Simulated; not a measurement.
**RuRh2: from a guess to a relaxed structure**

Aim: relax a trial structure of RuRh2 and see where it ends.

Computed with an electronic-structure code (DFT PBE, scalar-relativistic, plane waves, PAW, unless a step's input says otherwise).

## 1. The system as given

The structure is tetragonal, space group P4/mmm (No. 123). Conventional cell: a = 2.783 Å, b = 2.783 Å, c = 5.883 Å, α = 90.00°, β = 90.00°, γ = 90.00°. Ru (site symmetry 4/mmm) is surrounded by 4 Rh at 1.97 Å. Around Rh (site symmetry 4/mmm) lie 4 Ru at 1.97 Å. Rh (site symmetry 4/mmm) has 4 Rh at 2.78 Å and 2 Ru at 2.94 Å as nearest neighbours.

Structure file:

```
Ru Rh
1.0
     2.78283    0.00000    0.00000
     0.00000    2.78283    0.00000
     0.00000    0.00000    5.88323
Ru Rh
1 2
Direct
  0.00000 0.00000 0.50000
  0.50000 0.50000 0.50000
  0.00000 0.00000 0.00000
```

A structure generator made this guess: random cell by space group and Wyckoff sites (P4/mmm, No. 123). The dimensions are guesses.

## 2. Probe: one point on a coarse mesh

The input, input.yaml:

```yaml
crystal:
  lattice:
    - [2.78282681, 0.0, 0.0]
    - [0.0, 2.78282681, 0.0]
    - [0.0, 0.0, 5.88323172]
  atoms:
    - { symbol: Ru, position: [0.0, 0.0, 0.5] }
    - { symbol: Rh, position: [0.5, 0.5, 0.5] }
    - { symbol: Rh, position: [0.0, 0.0, 0.0] }
basis:
  ecutwfc: 420
kpoints:
  mp_grid: { grid: [6, 6, 4] }
hamiltonian:
  xc: pbe
scf:
  occupations: { method: gaussian, width: 0.1 }
  lower_state_search: "off"
output:
  forces: true
  stress: true
  eigenvalues: true
```

Command:

```
$ dft run input.yaml --threads 1 --pin off --max-ram 2560MiB --backend cpu --events-out ev --progress --plain --runs-dir out
```

What it wrote, cut to the lines that bear on the results:

```text
Warning: RAYON_NUM_THREADS=1 ignored (pool sized by the plan → 1); use --threads N
[...]
Pseudopotentials: kind: paw
Pseudopotential: Ru, paw, valence charge 16, recommended cutoff 420 eV (normal), Ru.paw
Pseudopotential: Rh, paw, valence charge 17, recommended cutoff 420 eV (normal), Rh.paw
Functional definition: PBE
[...]
Crystal: 3 atoms, lattice volume = 45.560 Å³
Basis set: ecut = 420 eV, 911 PW (Γ), exchange–correlation on 40×40×80 points (8 copies of the dense FFT grid, shifted against one another)
Bands: 30, of which v1, the nominal top of the filled ones, is band 25 counted from 1 (24 counted from 0)
Symmetry: 16 space group operations
Space group: P4/mmm (ITA 123), of the structure as read, at distance tolerance 3.6e-5 Å
k-points: 30 of 144
[...]
SCF iter   1: F=—  HF=-18669.291901 eV  |F-HF|=—  |Δ(HF+E_count)|=         —  Δρ=2.77e-2  dr2=2.52e-1  ethr=1.77e-3  ⟨swp⟩=5.9  Hψ=3623  notcnv=0
[...]
SCF iter   8: F=-18669.231748 eV  HF=-18669.231748 eV  |F-HF|=1.46e-8  |Δ(HF+E_count)|=   3.89e-8  Δρ=7.28e-6  dr2=2.18e-8  ethr=2.00e-10  ⟨swp⟩=5.9  Hψ=3520  notcnv=0
[...]
SCF converged after 8 iterations
Free energy (F): -18669.231748 eV
[...]
E sigma→0 (E₀):  -18669.218379 eV
Entropy (-TS):   -0.026737 eV (-8.912 meV/atom)
Fermi energy:    20.437743 eV
[...]
--- Forces (eV/Å), atoms counted from 1 ---
  atom   1  Ru    -0.00000000    -0.00000000     0.00000000
  atom   2  Rh     0.00000000    -0.00000000     0.00000000
  atom   3  Rh    -0.00000000    -0.00000000     0.00000000
[...]
--- Stress (GPa, compression-positive) ---
      215.848965       0.000000       0.000000
        0.000000     215.848965       0.000000
        0.000000       0.000000     -16.269353
  P = ⅓ Tr σ = 138.4762 GPa (1384.762 kbar)
--- Band table (eV; the first three rows and the last of 30) ---
[...]
```

It took 2.1 s on 1 thread of Arm Neoverse V1, shared host; peak memory 0.32 GiB.

Read-out: pressure 138.5 GPa, largest force 0.00 eV/Å, gap on this mesh none (metal). A guess like this is first relaxed loosely on the coarse mesh.

## 3. A loose first relaxation

Changes to input.yaml since step 2:

```diff
@@ -22 +22,6 @@
   eigenvalues: true
+relax:
+  adjacent_minimum: "off"
+  f_tol: 0.04
+  max_steps: 70
+  cell: { stress_tol: 0.4 }
```

Command:

```
$ dft run input.yaml --threads 1 --pin off --max-ram 2560MiB --backend cpu --events-out ev --progress --plain --runs-dir out
```

What it wrote:

```text
Warning: RAYON_NUM_THREADS=1 ignored (pool sized by the plan → 1); use --threads N
Engine: dft, aarch64-unknown-linux-gnu
[... 4 set-up lines as earlier in the session ...]
  parameter kappa = 0.804
  parameter beta = 0.06672455060314922
  exchange = pbe_x(kappa = kappa, mu = beta*pi^2/3)
  correlation = pbe_c(beta = beta)
Crystal: 3 atoms, lattice volume = 45.560 Å³
Basis set: ecut = 420 eV, 911 PW (Γ), exchange–correlation on 40×40×80 points (8 copies of the dense FFT grid, shifted against one another)
Bands: 30, of which v1, the nominal top of the filled ones, is band 25 counted from 1 (24 counted from 0)
[... 2 set-up lines as earlier in the session ...]
k-points: 30 of 144
Non-local potential: Ru, projectors of the file, l = 0: 3, l = 1: 2, l = 2: 2, l = 3: 1
Non-local potential: Rh, projectors of the file, l = 0: 3, l = 1: 2, l = 2: 2, l = 3: 1
PAW form: soft (Blöchl's): semilocal exchange-correlation on the pseudo side does not see the compensation charge
PAW one-centre angular grid: Ru, 590 points (default); XC on 64 Gauss nodes
PAW one-centre angular grid: Rh, 590 points (default); XC on 64 Gauss nodes
Initial density: superposition of atomic densities (neutral atoms: chi_scale 0, normalization atom), corrected by the library's trained network
Initial wavefunctions: pseudopotential atomic-orbital guess
Functional: x = pbe(κ = 0.804, μ = 0.2195149727645171), c = pbe(β = 0.06672455060314922)
SCF iter   1: F=—  HF=-18669.291901 eV  |F-HF|=—  |Δ(HF+E_count)|=         —  Δρ=2.77e-2  dr2=2.52e-1  ethr=1.77e-3  ⟨swp⟩=5.9  Hψ=3623  notcnv=0
preconditioner: auto → Kerker (q_TF=auto, 2.771 Å⁻¹)  [metal: Δε(μ)=0.018 eV  Ē_g=6.852 eV  σ=0.100 eV  W_gap=0.10  n_scr=16 (ndim 8)  ℏωp=28.1 eV  f_vac=0.000  D(μ)=5.99/eV (n_scr^D=84)]
SCF iter   2: F=—  HF=-18669.248175 eV  |F-HF|=—  |Δ(HF+E_count)|=   4.37e-2  Δρ=1.17e-2  dr2=5.56e-2  ethr=5.05e-4  ⟨swp⟩=2.0  Hψ=1220  notcnv=0  defer=4
SCF iter   3: F=—  HF=-18669.232173 eV  |F-HF|=—  |Δ(HF+E_count)|=   1.60e-2  Δρ=2.83e-3  dr2=3.26e-3  ethr=1.11e-4  ⟨swp⟩=2.3  Hψ=1431  notcnv=0  defer=4
SCF iter   4: F=—  HF=-18669.231710 eV  |F-HF|=—  |Δ(HF+E_count)|=   4.63e-4  Δρ=7.32e-4  dr2=2.63e-4  ethr=6.52e-6  ⟨swp⟩=2.1  Hψ=1164  notcnv=0  defer=4
SCF iter   5: F=—  HF=-18669.231710 eV  |F-HF|=—  |Δ(HF+E_count)|=   5.08e-7  Δρ=2.62e-4  dr2=3.19e-5  ethr=5.26e-7  ⟨swp⟩=2.2  Hψ=1385  notcnv=0  defer=4
SCF iter   6: F=—  HF=-18669.231748 eV  |F-HF|=—  |Δ(HF+E_count)|=   3.72e-5  Δρ=8.48e-5  dr2=5.12e-6  ethr=6.37e-8  ⟨swp⟩=2.2  Hψ=1336  notcnv=0  defer=4
SCF iter   7: F=—  HF=-18669.231748 eV  |F-HF|=—  |Δ(HF+E_count)|=   2.31e-7  Δρ=2.42e-5  dr2=5.01e-7  ethr=1.02e-8  ⟨swp⟩=1.1  Hψ=892  notcnv=0  defer=4
SCF iter   8: F=-18669.231748 eV  HF=-18669.231748 eV  |F-HF|=1.46e-8  |Δ(HF+E_count)|=   3.89e-8  Δρ=7.28e-6  dr2=2.18e-8  ethr=2.00e-10  ⟨swp⟩=5.9  Hψ=3520  notcnv=0
SCF 1 converged in 8 iterations: F = -18669.231748 eV  dr2 = 2.18e-8
relax step   1: F+E_penalty+E_count = -18669.23174777 eV  Δ(F+E_penalty+E_count) = +0.000e0 eV  max|allowed force component| = 5.908e-30 eV/Å  Δτ_max = 0.0000 Å  P = +138.476 GPa  Ω = 45.560 Å³  (8 SCF iters, dr2 threshold 1.00e-7 eV, accepted)
Crystal: 3 atoms, lattice volume = 49.891 Å³
Basis set: ecut = 420 eV, 943 PW (Γ), exchange–correlation on 40×40×80 points (8 copies of the dense FFT grid, shifted against one another)
Initial density: handed on by an earlier stage of this run
Initial wavefunctions: those handed on with the density
SCF iter   1: F=—  HF=-18674.048095 eV  |F-HF|=—  |Δ(HF+E_count)|=         —  Δρ=3.98e-2  dr2=1.81e0  ethr=3.10e-3  ⟨swp⟩=6.4  Hψ=3778  notcnv=0
preconditioner: auto → Kerker (q_TF=auto, 2.729 Å⁻¹)  [metal: Δε(μ)=0.017 eV  Ē_g=5.967 eV  σ=0.100 eV  W_gap=0.09  n_scr=16 (ndim 8)  ℏωp=26.8 eV  f_vac=0.000  D(μ)=3.84/eV (n_scr^D=46)]
SCF iter   2: F=—  HF=-18673.981012 eV  |F-HF|=—  |Δ(HF+E_count)|=   6.71e-2  Δρ=1.37e-2  dr2=2.31e-1  ethr=3.10e-3  ⟨swp⟩=1.0  Hψ=1140  notcnv=0
SCF iter   3: F=—  HF=-18673.971111 eV  |F-HF|=—  |Δ(HF+E_count)|=   9.90e-3  Δρ=3.37e-3  dr2=3.29e-3  ethr=4.62e-4  ⟨swp⟩=1.0  Hψ=886  notcnv=0  defer=6
SCF iter   4: F=—  HF=-18673.971123 eV  |F-HF|=—  |Δ(HF+E_count)|=   1.22e-5  Δρ=1.21e-3  dr2=9.17e-4  ethr=6.58e-6  ⟨swp⟩=1.2  Hψ=893  notcnv=0  defer=6
SCF iter   5: F=—  HF=-18673.971070 eV  |F-HF|=—  |Δ(HF+E_count)|=   5.32e-5  Δρ=3.57e-4  dr2=1.17e-4  ethr=1.83e-6  ⟨swp⟩=1.4  Hψ=909  notcnv=0  defer=6
SCF iter   6: F=—  HF=-18673.971071 eV  |F-HF|=—  |Δ(HF+E_count)|=   9.57e-7  Δρ=1.23e-4  dr2=1.03e-5  ethr=2.34e-7  ⟨swp⟩=1.8  Hψ=960  notcnv=0  defer=6
SCF iter   7: F=—  HF=-18673.971071 eV  |F-HF|=—  |Δ(HF+E_count)|=   2.60e-7  Δρ=6.84e-5  dr2=5.41e-6  ethr=2.06e-8  ⟨swp⟩=2.2  Hψ=1328  notcnv=0  defer=6
SCF iter   8: F=-18673.971071 eV  HF=-18673.971071 eV  |F-HF|=3.44e-8  |Δ(HF+E_count)|=   1.11e-7  Δρ=1.14e-5  dr2=6.49e-8  ethr=6.00e-10  ⟨swp⟩=4.8  Hψ=3536  notcnv=0
the search or the solves at the SCF's close seem to have found levels that the self-consistency loop had missed (the run counts 2). By its estimate they hold under 1e-12 electrons; where the run keeps them, the occupations were computed again with them
SCF 2 converged in 8 iterations: F = -18673.971071 eV  dr2 = 6.49e-8
relax step   2: F+E_penalty+E_count = -18673.97107054 eV  Δ(F+E_penalty+E_count) = -4.739e0 eV  max|allowed force component| = 6.903e-29 eV/Å  Δτ_max = 0.0000 Å  P = +76.375 GPa  Ω = 49.891 Å³  energy of the carried Pulay correction = -4.860e-3 eV  (8 SCF iters, dr2 threshold 3.00e-7 eV, accepted)
Crystal: 3 atoms, lattice volume = 53.348 Å³
Basis set: ecut = 420 eV, 1011 PW (Γ), exchange–correlation on 40×40×80 points (8 copies of the dense FFT grid, shifted against one another)
iter 1 solved again at ethr=2.08e-3 eV; its pass at ethr=3.10e-3 eV (dr2=1.04e0 eV) is discarded
SCF iter   1: F=—  HF=-18676.947330 eV  |F-HF|=—  |Δ(HF+E_count)|=         —  Δρ=3.06e-2  dr2=1.04e0  ethr=2.08e-3  ⟨swp⟩=1.0  Hψ=4834  notcnv=0
preconditioner: auto → Kerker (q_TF=auto, 2.699 Å⁻¹)  [metal: Δε(μ)=0.071 eV  Ē_g=5.279 eV  σ=0.100 eV  W_gap=0.38  n_scr=16 (ndim 8)  ℏωp=25.9 eV  f_vac=0.000  D(μ)=5.44/eV (n_scr^D=66)]
SCF iter   2: F=—  HF=-18676.916166 eV  |F-HF|=—  |Δ(HF+E_count)|=   3.12e-2  Δρ=1.01e-2  dr2=1.27e-1  ethr=2.08e-3  ⟨swp⟩=1.0  Hψ=900  notcnv=0
SCF iter   3: F=—  HF=-18676.910812 eV  |F-HF|=—  |Δ(HF+E_count)|=   5.35e-3  Δρ=2.48e-3  dr2=3.54e-3  ethr=2.54e-4  ⟨swp⟩=1.0  Hψ=900  notcnv=0
SCF iter   4: F=—  HF=-18676.910616 eV  |F-HF|=—  |Δ(HF+E_count)|=   1.96e-4  Δρ=9.34e-4  dr2=4.59e-4  ethr=7.08e-6  ⟨swp⟩=1.3  Hψ=917  notcnv=0
SCF iter   5: F=—  HF=-18676.910593 eV  |F-HF|=—  |Δ(HF+E_count)|=   2.24e-5  Δρ=2.46e-4  dr2=8.12e-5  ethr=9.17e-7  ⟨swp⟩=2.1  Hψ=1265  notcnv=0
SCF iter   6: F=—  HF=-18676.910354 eV  |F-HF|=—  |Δ(HF+E_count)|=   2.40e-4  Δρ=1.14e-4  dr2=5.85e-6  ethr=1.62e-7  ⟨swp⟩=1.1  Hψ=942  notcnv=0
SCF iter   7: F=—  HF=-18676.910354 eV  |F-HF|=—  |Δ(HF+E_count)|=   2.51e-7  Δρ=2.75e-5  dr2=8.23e-7  ethr=1.17e-8  ⟨swp⟩=2.4  Hψ=1439  notcnv=0
SCF iter   8: F=-18676.910354 eV  HF=-18676.910354 eV  |F-HF|=3.06e-8  |Δ(HF+E_count)|=   1.21e-7  Δρ=9.97e-6  dr2=9.43e-8  ethr=6.00e-10  ⟨swp⟩=4.1  Hψ=2843  notcnv=0
SCF 3 converged in 8 iterations: F = -18676.910354 eV  dr2 = 9.43e-8
relax step   3: F+E_penalty+E_count = -18676.91035416 eV  Δ(F+E_penalty+E_count) = -2.939e0 eV  max|allowed force component| = 7.627e-28 eV/Å  Δτ_max = 0.0000 Å  P = +37.341 GPa  Ω = 53.348 Å³  energy of the carried Pulay correction = -8.738e-3 eV  (8 SCF iters, dr2 threshold 3.00e-7 eV, accepted)
[... from here on, the SCF cycles and remarks between the steps are left out ...]
relax step   4: F+E_penalty+E_count = -18678.59315403 eV  Δ(F+E_penalty+E_count) = -1.683e0 eV  max|allowed force component| = 1.436e-28 eV/Å  Δτ_max = 0.0000 Å  P = +14.866 GPa  Ω = 55.036 Å³  energy of the carried Pulay correction = -1.102e-2 eV  (8 SCF iters, dr2 threshold 3.00e-7 eV, accepted)
relax step   5: F+E_penalty+E_count = -18679.38218913 eV  Δ(F+E_penalty+E_count) = -7.890e-1 eV  max|allowed force component| = 8.415e-30 eV/Å  Δτ_max = 0.0000 Å  P = +4.935 GPa  Ω = 55.023 Å³  energy of the carried Pulay correction = -1.166e-2 eV  (7 SCF iters, dr2 threshold 3.00e-7 eV, accepted)
relax step   6: F+E_penalty+E_count = -18679.76150810 eV  Δ(F+E_penalty+E_count) = -3.793e-1 eV  max|allowed force component| = 6.425e-28 eV/Å  Δτ_max = 0.0000 Å  P = +1.361 GPa  Ω = 54.091 Å³  energy of the carried Pulay correction = -1.139e-2 eV  (7 SCF iters, dr2 threshold 3.00e-7 eV, accepted)
relax step   7: F+E_penalty+E_count = -18679.78967541 eV  Δ(F+E_penalty+E_count) = -2.817e-2 eV  max|allowed force component| = 0.000e0 eV/Å  Δτ_max = 0.0000 Å  P = -2.095 GPa  Ω = 54.455 Å³  energy of the carried Pulay correction = -1.192e-2 eV  (6 SCF iters, dr2 threshold 3.00e-7 eV, accepted)
relax step   8: F+E_penalty+E_count = -18679.79357065 eV  Δ(F+E_penalty+E_count) = -3.895e-3 eV  max|allowed force component| = 8.053e-31 eV/Å  Δτ_max = 0.0000 Å  P = +0.209 GPa  Ω = 53.881 Å³  energy of the carried Pulay correction = -1.140e-2 eV  (6 SCF iters, dr2 threshold 3.00e-7 eV, accepted)
relax step   9: F+E_penalty+E_count = -18680.09516412 eV  Δ(F+E_penalty+E_count) = -3.016e-1 eV  max|allowed force component| = 6.574e-31 eV/Å  Δτ_max = 0.0000 Å  P = +8.157 GPa  Ω = 53.881 Å³  stress off target by 1.19e1 GPa  SCF on the basis re-selected at this cell (its energy is not comparable with the rows above)  (7 SCF iters)
relax step  10: F+E_penalty+E_count = -18680.18692977 eV  Δ(F+E_penalty+E_count) = -9.177e-2 eV  max|allowed force component| = 5.259e-31 eV/Å  Δτ_max = 0.0000 Å  P = +2.756 GPa  Ω = 55.541 Å³  energy of the carried Pulay correction = -9.405e-4 eV  (6 SCF iters, dr2 threshold 3.00e-7 eV, accepted)
relax step  11: F+E_penalty+E_count = -18680.20386016 eV  Δ(F+E_penalty+E_count) = -1.693e-2 eV  max|allowed force component| = 3.944e-31 eV/Å  Δτ_max = 0.0000 Å  P = -0.358 GPa  Ω = 56.705 Å³  energy of the carried Pulay correction = -1.743e-3 eV  (6 SCF iters, dr2 threshold 3.00e-7 eV, accepted)
relax step  12: F+E_penalty+E_count = -18680.20414159 eV  Δ(F+E_penalty+E_count) = -2.814e-4 eV  max|allowed force component| = 2.051e-28 eV/Å  Δτ_max = 0.0000 Å  P = +0.026 GPa  Ω = 56.560 Å³  energy of the carried Pulay correction = -1.617e-3 eV  (6 SCF iters, dr2 threshold 3.00e-7 eV, accepted)
iter 1 solved again at ethr=1.77e-7 eV; its pass at ethr=3.10e-3 eV (dr2=8.83e-5 eV) is discarded
SCF iter   1: F=—  HF=-18680.204519 eV  |F-HF|=—  |Δ(HF+E_count)|=         —  Δρ=4.83e-4  dr2=3.95e-6  ethr=1.77e-7  ⟨swp⟩=3.0  Hψ=5818  notcnv=0
preconditioner: auto → Kerker (q_TF=auto, 2.673 Å⁻¹)  [metal: Δε(μ)=0.018 eV  Ē_g=4.488 eV  σ=0.100 eV  W_gap=0.10  n_scr=20 (ndim 8)  ℏωp=25.2 eV  f_vac=0.008  D(μ)=6.50/eV (n_scr^D=98)]
SCF iter   2: F=—  HF=-18680.205100 eV  |F-HF|=—  |Δ(HF+E_count)|=   5.81e-4  Δρ=2.45e-4  dr2=9.59e-7  ethr=7.89e-9  ⟨swp⟩=2.0  Hψ=976  notcnv=0
SCF iter   3: F=—  HF=-18680.205288 eV  |F-HF|=—  |Δ(HF+E_count)|=   1.88e-4  Δρ=1.09e-5  dr2=1.00e-8  ethr=1.92e-9  ⟨swp⟩=2.0  Hψ=1502  notcnv=0
iter 4 did not close the SCF: its close was put off for the readings that it lacked (scf_convergence_deferred on its scf_iter line)
SCF iter   4: F=-18680.205288 eV  HF=-18680.205288 eV  |F-HF|=2.18e-11  |Δ(HF+E_count)|=   2.87e-7  Δρ=1.55e-6  dr2=1.06e-9  ethr=2.00e-11  ⟨swp⟩=2.3  Hψ=1505  notcnv=0
iter 5 did not close the SCF: its close was put off for the readings that it lacked (scf_convergence_deferred on its scf_iter line)
SCF iter   5: F=-18680.205288 eV  HF=-18680.205288 eV  |F-HF|=8.73e-11  |Δ(HF+E_count)|=  6.84e-10  Δρ=5.17e-7  dr2=1.80e-10  ethr=2.12e-12  ⟨swp⟩=1.4  Hψ=1044  notcnv=0
SCF iter   6: F=-18680.205288 eV  HF=-18680.205288 eV  |F-HF|=7.28e-12  |Δ(HF+E_count)|=  3.64e-12  Δρ=1.23e-7  dr2=1.65e-11  ethr=1.00e-12  ⟨swp⟩=2.2  Hψ=2658  notcnv=0
SCF 13 converged in 6 iterations: F = -18680.205288 eV  dr2 = 1.65e-11
relax step  13: F+E_penalty+E_count = -18680.20528841 eV  Δ(F+E_penalty+E_count) = -1.147e-3 eV  max|allowed force component| = 7.573e-29 eV/Å  Δτ_max = 0.0000 Å  P = -0.020 GPa  Ω = 56.560 Å³  stress off target by 3.32e-2 GPa  SCF on the basis re-selected at this cell (its energy is not comparable with the rows above)  (6 SCF iters)
basis re-selected at this cell: Δ(F+E_penalty+E_count) = -1.147e-3 eV, ΔP = -0.047 GPa vs the last step (what re-selecting the basis moved, of the pressure what is left beyond the Pulay correction that the steps carried, after the strain that the cell walked since its last selection, with what the two solves' SCF thresholds leave and, on support functions, any second-order correction that the steps lacked; it is no measure of the basis error at this ecutwfc). This SCF's stress stands 3.32e-2 GPa from its target on what of the cell is left free (relax.cell.stress_tol is 4.00e-1 GPa) and its largest allowed force component is 7.57e-29 eV/Å (relax.f_tol is 4.00e-2 eV/Å): within both
SCF converged after 6 iterations
Free energy (F): -18680.205288 eV
Harris-Foulkes:  -18680.205288 eV  (|F-HF|=7.28e-12)
Internal energy: -18680.172800 eV  (E = F + TS)
E sigma→0 (E₀):  -18680.189044 eV
Entropy (-TS):   -0.032488 eV (-10.829 meV/atom)
Fermi energy:    15.253124 eV
--- Per-component energies (eV) ---
  E_band       = -577.417954
  E_kinetic    = 1661.846785
  E_local      = -6247.779991  (includes V_loc(G=0)·N_el)
  E_nonlocal   = 1062.252202
  E_hartree    = 2253.522999
  E_xc         = -629.561856
  E_vxc        = -789.684354  (∫ρ·V_xc dr)
  E_paw        = -10639.124092  (= ΣΔE_a)
  E_vpaw       = -771.100438  (= ΣTr[D̂ρ^β])
  E_aug_tail   = 0.001618  (compensation charges beyond the density's cutoff)
  E_ewald      = -6141.330466
  E_smearing   = -0.032488  (= −TS)
  E_closure    = 0.000000  (closes the sum)
  Σ components = -18680.205288   (vs F -18680.205288, Δ=0.00e0)
--- Forces (eV/Å), atoms counted from 1 ---
  atom   1  Ru     0.00000000     0.00000000     0.00000000
  atom   2  Rh     0.00000000    -0.00000000     0.00000000
  atom   3  Rh    -0.00000000     0.00000000    -0.00000000
  max |Σ_I F_I| component: 1.23e-28 eV/Å
--- Stress (GPa, compression-positive) ---
       -0.013819      -0.000000      -0.000000
       -0.000000      -0.013819      -0.000000
       -0.000000      -0.000000      -0.033156
  P = ⅓ Tr σ = -0.0203 GPa (-0.203 kbar)
--- Band table (eV; the first three rows and the last of 30) ---
  k-point 0: bands = ["-63.1329", "-62.7491", "-57.8367", "-31.4879", "-31.2333", "-31.2333", "-30.8076", "-30.3374", "-30.3374", "-27.9239", "-27.6775", "-27.6775", "8.8962", "9.3102", "9.6345", "9.7872", "11.0041", "11.0041", "12.0064", "13.5720", "14.3360", "14.3360", "14.7717", "16.2499", "16.2722", "16.2722", "16.5669", "16.7791", "18.7055", "22.3889"]
  k-point 1: bands = ["-63.1328", "-62.7483", "-57.8385", "-31.4142", "-31.2330", "-31.2330", "-30.8095", "-30.3366", "-30.3366", "-28.0198", "-27.6793", "-27.6793", "9.1942", "9.3487", "9.7972", "10.3571", "11.3818", "11.3818", "12.1100", "13.4739", "14.0716", "14.0716", "14.7450", "14.7564", "15.6532", "15.6532", "16.0400", "16.7731", "18.7032", "23.4517"]
  k-point 2: bands = ["-63.1328", "-62.7475", "-57.8403", "-31.3357", "-31.2328", "-31.2328", "-30.8122", "-30.3358", "-30.3358", "-28.1197", "-27.6811", "-27.6811", "9.3885", "9.4239", "9.8072", "11.9924", "11.9924", "12.0653", "12.3979", "12.8861", "13.3754", "13.4633", "13.4633", "14.7183", "14.8063", "15.2361", "15.2361", "16.7676", "18.7009", "24.9629"]
  k-point 29: bands = ["-63.1275", "-62.7457", "-57.8412", "-31.3325", "-31.2878", "-31.2878", "-30.8035", "-30.3550", "-30.3550", "-28.1200", "-27.6730", "-27.6730", "10.7165", "10.7165", "10.7216", "10.8706", "12.6192", "12.6192", "13.1358", "13.2737", "13.6444", "13.9415", "14.4814", "14.5279", "15.0951", "15.6507", "15.6507", "18.7341", "18.7341", "19.4383"]
--- Relaxed structure (11 steps of the walk, 11 accepted, 2 SCFs on fresh bases) ---
  F+E_penalty+E_count = -18680.20528841 eV   max|allowed force component| = 7.573e-29 eV/Å   (the final SCF, on the basis selected at the relaxed cell)
  cell:  # Å, volume = 56.5596 Å³
    - [3.4623309244393226, -2.063320019752241e-34, 0.0]
    - [9.941451004260798e-34, 3.4623309244393226, 0.0]
    - [0.0, 0.0, 4.718121177414883]
  atoms:
    - { symbol: Ru, position: [3.7583241016411535e-35, 4.015712699640556e-36, 0.5] }
    - { symbol: Rh, position: [0.49999999999999994, 0.49999999999999994, 0.5] }
    - { symbol: Rh, position: [-7.62309556656871e-35, -7.338672717575936e-36, 0.0] }
```

Run time: 30 s. Hardware: 1 thread of Arm Neoverse V1, shared host; peak memory 0.35 GiB.

Relaxation path:

```
step  energy from step 1 (eV/cell)  largest force component (eV/Å)  pressure (GPa)  volume (Å³)
   1                        0.0000                          0.0000          138.48        45.56
   2                       -4.7393                          0.0000           76.37        49.89
   3                       -7.6786                          0.0000           37.34        53.35
   4                       -9.3614                          0.0000           14.87        55.04
   5                      -10.1504                          0.0000            4.93        55.02
   6                      -10.5298                          0.0000            1.36        54.09
   7                      -10.5579                          0.0000           -2.10        54.45
   8                      -10.5618                          0.0000            0.21        53.88
   9                      -10.8634                          0.0000            8.16        53.88
  10                      -10.9552                          0.0000            2.76        55.54
  11                      -10.9721                          0.0000           -0.36        56.71
  12                      -10.9724                          0.0000            0.03        56.56
  13                      -10.9735                          0.0000           -0.02        56.56
```

Step 1 is the start. Steps 9, 13 each repeat the geometry before them on a plane-wave basis chosen anew, so the energy can jump there without any move.

|  | before | after | change |
| --- | --- | --- | --- |
| a (Å) | 2.783 | 3.462 | +24.4 % |
| b (Å) | 2.783 | 3.462 | +24.4 % |
| c (Å) | 5.883 | 4.718 | -19.8 % |
| volume (Å³/atom) | 15.19 | 18.85 | +24.1 % |
| shortest distance (Å) | 1.968 | 2.359 | +19.9 % |
| space group (0.01 Å) | P4/mmm | P4/mmm | same |

Forces and stress were held to the start's 16 operations: a distortion of lower symmetry was not tested.

(Continued in part 2 of 2.)
